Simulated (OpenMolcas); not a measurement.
**SiHCl2F (SMILES F[SiH](Cl)Cl) in OpenMolcas**

Aim: a single-point energy of SiHCl2F.

The calculation is run with OpenMolcas 26.06.

### 1 The structure to begin with

SiHCl2F has 5 atoms, charge 0, and is taken as a singlet. SMILES: `F[SiH](Cl)Cl`. The shape is that of a PBE0-D4/def2-TZVP optimisation.

Bond lengths: F1–Si2 1.581 Å, Si2–Cl3 2.024 Å, Si2–Cl4 2.024 Å, Si2–H5 1.467 Å. Angles: F1–Si2–Cl3 108.4°, F1–Si2–Cl4 108.4°, Cl3–Si2–Cl4 110.2°, F1–Si2–H5 109.1°, Cl3–Si2–H5 110.4°, Cl4–Si2–H5 110.4°.

### 2 The run

mol.xyz reads:

```xyz
5

F      0.035500    -0.682700     1.466900
Si     0.115700    -0.048400     0.020800
Cl    -0.511900     1.872300     0.131500
Cl    -1.092800    -1.108700    -1.208300
H      1.503300    -0.106100    -0.452400
```

step18.input reads:

```
&GATEWAY
Coord=mol.xyz
Basis=ANO-XS-VDZ
Group=NoSym
RICD
&SEWARD
Relativistic=R02E00
&RASSCF
FileOrb=$CurrDir/step2.RasOrb
Spin=1
Nactel=8 0 0
Inactive=25
Ras2=57
OrbListing=Nothing
OrbAppear=Compact
&CASPT2
```

The run is started by

```sh
export MOLCAS_MEM=1860
pymolcas step18.input > step18.log
```

The program printed:

```text
--- Start Module: gateway ---

                                              &GATEWAY

                       available to each process: 1.9 GB of memory, 1 thread

++    Symmetry information:
      ---------------------

                    Character Table for C1

                             E
                    a        1  x, y, xy, Rz, z, xz, Ry, yz, Rx, I
--

++    Basis set information:
      ----------------------

      Basis set label: F.ANO-XS...3S2P.

      Electronic valence basis set:
      ------------------
      Associated Effective Charge   9.000000 au
      Associated Actual Charge      9.000000 au
      Nuclear Model: Finite nucleus - Gaussian distribution
        Gaussian exponent, Xi/bohr**(-2):  5.35469E+08

      Shell  nPrim  nBasis  Cartesian Spherical Contaminant
         s       8       3        X
         p       4       2        X

      Basis set label: SI.ANO-XS...4S3P.

      Electronic valence basis set:
      ------------------
      Associated Effective Charge  14.000000 au
      Associated Actual Charge     14.000000 au
      Nuclear Model: Finite nucleus - Gaussian distribution
        Gaussian exponent, Xi/bohr**(-2):  4.34677E+08

      Shell  nPrim  nBasis  Cartesian Spherical Contaminant
         s      11       4        X
         p       7       3        X

[... 98 lines left out ...]
                   Integrals are discarded if absolute value <: 1.00E-14
                   Integral cutoff threshold is set to       <: 1.00E-16

            Nuclear Potential Energy            281.09849813 au

      Basis set specifications :
      Symmetry species         a
      Basis functions           50

--- Stop Module: seward /rc=_RC_ALL_IS_WELL_ ---
--- Module seward spent 1 second ---

--- Start Module: rasscf ---

                                              &RASSCF

                       available to each process: 1.9 GB of memory, 1 thread

 ****************** ERROR *******************
 ###############################################################################
 ###    ERROR: Erroneous nr of orbitals.                                     ###
 ###############################################################################
 Inappropriate nr of orbitals. One or more of
 these orbital counts is wrong or too large.
  Negative values.
    All orbitals:  50
          Frozen:   0
        Inactive:  25
          Active:  57
           RAS-1:   0
           RAS-2:  57
           RAS-3:   0
       Secondary: -32
         Deleted:   0
 Basis functions:  50
  Have you used a too small basis set?
 ********************************************
--- Stop Module: rasscf /rc=_RC_INPUT_ERROR_ ---

.####################.
.# User input error #.
.####################.

    Timing: Wall=2.62 User=2.20 System=0.36
```

Wall time 3 s (1 thread of AMD EPYC 7R43 (Zen 3), shared host); peak memory 0.081 GiB.

### 3 What went wrong

The job stopped with an error part of the way.

The telling line is `ERROR: Erroneous nr of orbitals.`. What is wrong: the active space holds more orbitals than the basis has.
